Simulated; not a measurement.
# C2H3ClSe, SMILES C=C(Cl)[SeH]: a ladder of methods at one geometry

Program: the program's Python interface.

Run as a notebook:

**Cell 1**
```python
from dataclasses import dataclass

import dft as az
```

**Cell 2**
```python
@dataclass(frozen=True)
class Settings:
    basis_set: str = "def2-SVP"


settings = Settings()
```

**Cell 3**
```python
GEOMETRY = """
C     0.16930    0.14120    1.04800
C    -0.25400    0.31720   -0.23780
Cl   -1.88240    0.92770   -0.64890
Se    1.03260   -0.13850   -1.65800
H     1.11020   -0.19600    1.26800
H    -0.55970    0.46570    1.83830
H     0.44530   -1.58530   -1.65520
"""
```

**Cell 4**
```python
geometry = az.Crystal.molecule()
for line in GEOMETRY.strip().splitlines():
    symbol, *xyz = line.split()
    geometry = geometry.atom(symbol, [float(v) for v in xyz])
```

**Cell 5**
```python
base = geometry.calculation().basis(gaussian=settings.basis_set)
```

**Cell 6**
```python
methods = ["mp2", "ccsd", "ccsd_t"]
batch = az.Session.batch([base.correlation(m).input() for m in methods])
reports = sorted(batch.plan().execute().molecular_reports, key=lambda each: each["member"])
print(f"Hartree-Fock reference {reports[0]['reference_energy_ev'] / 27.211386246:.6f} Ha")
best = reports[-1]["free_energy_ev"] - reports[-1]["reference_energy_ev"]
for method, each in zip(methods, reports):
    gained = each["free_energy_ev"] - each["reference_energy_ev"]
    print(f"{method:8s} total {each['free_energy_ev'] / 27.211386246:.6f} Ha  correlation {gained:9.4f} eV  ({100 * gained / best:.1f} % of the last)")
```
Output:
```text
Hartree-Fock reference -2936.264814 Ha
mp2      total -2936.906551 Ha  correlation  -17.4626 eV  (91.9 % of the last)
ccsd     total -2936.940187 Ha  correlation  -18.3779 eV  (96.7 % of the last)
ccsd_t   total -2936.963089 Ha  correlation  -19.0010 eV  (100.0 % of the last)
```

Reading the output:
- Total energies depend on the basis set; only differences at equal settings carry meaning.
- The geometry is a force-field or estimated start, not a minimum of this method, and the basis set is short of its limit. A lower total doesn't mark the better method: functionals have no common bound, and MP2 and coupled cluster aren't variational.
- Inner cores stay frozen; a filled d shell under the valence of the heavier atoms is correlated with it.

Time and hardware: the run behind this (7 atoms in its input) took 11 s (wall time) on one thread of Intel Xeon 6975P-C (Granite Rapids). The host was shared, and the program was a development build.
